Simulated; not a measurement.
Consider vertical energies of changing the electron count of C2H7BClN, SMILES CB(Cl)CN (Python API).

Contents of `c2h7bcln.xyz`:
```text
12

C    -1.39440    0.35940    1.05620
B     0.07150    0.50960    0.58660
Cl    1.31350    1.15750    1.74730
C     0.57890    0.08970   -0.88840
N     1.47220   -1.01970   -0.84160
H    -1.54960    0.76710    2.09160
H    -2.04720    1.03710    0.38880
H    -1.73740   -0.63460    0.96680
H     0.96920    0.97310   -1.34540
H    -0.38770   -0.23350   -1.44290
H     1.80170   -1.18810   -1.77540
H     0.98640   -1.87270   -0.50950
```

`ip_c2h7bcln.py`
```python
# -*- coding: utf-8 -*-
"""Vertical ionisation energy of C2H7BClN."""

import dft as az


def total_energy(molecule, charge=0, unpaired=0):
    calc = (
        molecule.calculation()
        .basis(gaussian="def2-SVP")
        .functional("R2SCAN0")
        .scf(lower_state_search="standard")
    )
    if charge:
        calc = calc.charge(charge)
    if unpaired:
        calc = calc.spin("collinear", total=unpaired)
    report = calc.run(threads=1, pin="off").report
    if report["published_state_doubts"]:
        print("  doubts:", report["published_state_doubts"])
    return report["free_energy_ev"]

c2h7bcln = az.Crystal.molecule_from_extxyz("c2h7bcln.xyz")

# total-energy differences at one geometry
parent = total_energy(c2h7bcln, 0, 0)
cation = total_energy(c2h7bcln, 1, 1)
print(f"E(N)   = {parent:.5f} eV")
print(f"E(N-1) = {cation:.5f} eV  (1 unpaired)")
print(f"vertical ionisation energy {cation - parent:.3f} eV")
```

What does it cost to change the electron count at this fixed geometry?

At this unrelaxed geometry removing an electron costs 8.96 eV.

The run itself:

Running `python ip_c2h7bcln.py` prints:
```text
E(N)   = -16866.93614 eV
E(N-1) = -16857.97363 eV  (1 unpaired)
vertical ionisation energy 8.963 eV
```

What to keep in mind:
- The settings weren't tested for convergence.
- The geometry is a force-field or estimated start, not a minimum of this method, and the basis set is short of its limit. All parts are taken at fixed geometry, without zero-point energy. At an unrelaxed start these energies can be a whole eV from those at the minimum, and a small affinity can change sign.
- Hardware and time: 26 s on 1 thread of Arm Neoverse V1, on a shared host, peak memory 0.42 GiB.
